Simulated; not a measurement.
**CH6AsGeN: atomisation energy**

Aim: an atomisation energy, for CH6AsGeN, run from a script.

Program: an electronic-structure code through its Python package. Level of theory: PBE0/def2-SVP. These are calculated values, not measurements.

### 1 The structure

Bond lengths: As1–C2 1.901 Å, C2–N3 1.423 Å, C2–Ge4 1.924 Å, N3–Ge4 1.982 Å, As1–H5 1.561 Å, As1–H6 1.582 Å, C2–H7 1.139 Å, N3–H8 1.082 Å, Ge4–H9 1.558 Å, Ge4–H10 1.505 Å. Angles (14 of 18 angles, heavy atoms first): As1–C2–N3 110.6°, As1–C2–Ge4 113.4°, N3–C2–Ge4 70.9°, C2–N3–Ge4 66.5°, C2–Ge4–N3 42.7°, As1–C2–H7 121.1°, N3–C2–H7 116.2°, Ge4–C2–H7 114.2°, C2–As1–H5 94.7°, C2–As1–H6 94.6°, C2–N3–H8 104.1°, Ge4–N3–H8 101.6°, C2–Ge4–H9 113.6°, C2–Ge4–H10 119.1°.

No structure file is read: the coordinates are typed or built in the script.

### 2 The script

ch6asgen.py

```python
"""Energy to split CH6AsGeN into its atoms."""

from collections import Counter

import dft as az


def total_energy(molecule, charge=0, unpaired=0):
    calc = molecule.calculation().basis(gaussian="def2-SVP").functional("PBE0").accuracy("high")
    if charge:
        calc = calc.charge(charge)
    if unpaired:
        calc = calc.spin("collinear", total=unpaired)
    return calc.run(threads=1).report["free_energy_ev"]

geometry_ang = [
    ("As", (-1.1153, 1.4973, -0.2513)),
    ("C", (0.1092, 0.1882, 0.3804)),
    ("N", (-0.5553, -1.048, 0.615)),
    ("Ge", (0.6374, -1.0779, -0.9681)),
    ("H", (-0.0141, 2.551, -0.5899)),
    ("H", (-1.3764, 2.1254, 1.177)),
    ("H", (0.9357, 0.4612, 1.1144)),
    ("H", (0.058, -1.5405, 1.3581)),
    ("H", (-0.3716, -1.1869, -2.1502)),
    ("H", (1.7755, -2.021, -0.6825)),
]
molecule = az.Crystal.molecule()
for symbol, xyz in geometry_ang:
    molecule = molecule.atom(symbol, xyz)

# Hund ground states
unpaired = {"As": 3, "C": 2, "N": 3, "Ge": 2, "H": 1}
counts = Counter(site.symbol for site in molecule.cartesian_sites)
atom_energy = {s: total_energy(az.Crystal.molecule().atom(s, (0, 0, 0)), 0, unpaired[s]) for s in counts}
whole = total_energy(molecule, 0, 0)
for s, e in atom_energy.items():
    print(f"{s:2s} x{counts[s]}  {e:14.5f} eV")
print(f"CH6AsGeN: {whole:.5f} eV")
split = sum(counts[s] * e for s, e in atom_energy.items()) - whole
print(f"atomisation energy (no zero-point term): {96.485332 * split:.1f} kJ/mol, {split / sum(counts.values()):.3f} eV an atom")
```

### 3 The calls as engine input

The engine receives this input (first run):

```yaml
crystal:
  periodic: [false, false, false]
  atoms:
    - { symbol: As, position_ang: [0.0, 0.0, 0.0] }
accuracy: high
basis:
  gaussian:
    orbitals: def2-SVP
hamiltonian:
  xc: pbe0
magnetization:
  spin_polarized: true
  initial_magnetization: 3.0
```

### 4 Launch

On the command line:

```bash
> python ch6asgen.py
```

Output:

```text
As x1    -60824.63992 eV
C  x1     -1027.52001 eV
N  x1     -1482.44855 eV
Ge x1    -56501.58829 eV
H  x6       -13.61361 eV
CH6AsGeN: -119947.89580 eV
atomisation energy (no zero-point term): 2896.2 kJ/mol, 3.002 eV an atom
```


### 5 What changed from run to run

The engine's inputs for some of the other runs:

Run 2, against run 1:

```diff
@@ -4 +4 @@
-    - { symbol: As, position_ang: [0.0, 0.0, 0.0] }
+    - { symbol: C, position_ang: [0.0, 0.0, 0.0] }
@@ -13 +13 @@
-  initial_magnetization: 3.0
+  initial_magnetization: 2.0
```

Run 4, against run 1:

```diff
@@ -4 +4 @@
-    - { symbol: As, position_ang: [0.0, 0.0, 0.0] }
+    - { symbol: Ge, position_ang: [0.0, 0.0, 0.0] }
@@ -13 +13 @@
-  initial_magnetization: 3.0
+  initial_magnetization: 2.0
```

Run 6, against run 1:

```diff
@@ -4 +4,10 @@
-    - { symbol: As, position_ang: [0.0, 0.0, 0.0] }
+    - { symbol: As, position_ang: [-1.1153, 1.4973, -0.2513] }
+    - { symbol: C, position_ang: [0.1092, 0.1882, 0.3804] }
+    - { symbol: "N", position_ang: [-0.5553, -1.048, 0.615] }
+    - { symbol: Ge, position_ang: [0.6374, -1.0779, -0.9681] }
+    - { symbol: H, position_ang: [-0.0141, 2.551, -0.5899] }
+    - { symbol: H, position_ang: [-1.3764, 2.1254, 1.177] }
+    - { symbol: H, position_ang: [0.9357, 0.4612, 1.1144] }
+    - { symbol: H, position_ang: [0.058, -1.5405, 1.3581] }
+    - { symbol: H, position_ang: [-0.3716, -1.1869, -2.1502] }
+    - { symbol: H, position_ang: [1.7755, -2.021, -0.6825] }
@@ -11,3 +19,0 @@
-magnetization:
-  spin_polarized: true
-  initial_magnetization: 3.0
```

### 6 The engine's runs

One row for each of the 6 runs:

| run | system | unpaired or total moment | energy (eV) | <S²> | SCF cycles | CPU time (s) |
| --- | --- | --- | --- | --- | --- | --- |
| 1 | As | 3 | -60824.6399 | 3.75 | 14 | 1.1 |
| 2 | C | 2 | -1027.5200 | 2.00 | 14 | 0.26 |
| 3 | N | 3 | -1482.4485 | 3.75 | 13 | 0.25 |
| 4 | Ge | 2 | -56501.5883 | 2.00 | 16 | 1.2 |
| 5 | H | 1 | -13.6136 | 0.75 | 10 | 0.11 |
| 6 | CH6AsGeN | not set | -119947.8958 | 0.00 | 25 | 18 |

Totals carry meaning only in balanced differences at one level of theory.

### 7 Results

| quantity | value |
| --- | --- |
| atomisation energy, no zero point | 2896.2 kJ/mol |
| runs compared | 6 |

Zero-point motion and spin-orbit terms of the atoms are left out, and both would lower it. 2896.2 kJ/mol from the electronic energies, without the zero-point term. The geometry is a force-field or estimated start, not a minimum of this method, and the basis set is short of its limit. All parts are taken at fixed geometry, without zero-point energy.

Hardware used for the timed runs behind this: one thread of Arm Neoverse V2. The hosts were shared with other jobs. The program was a development build.
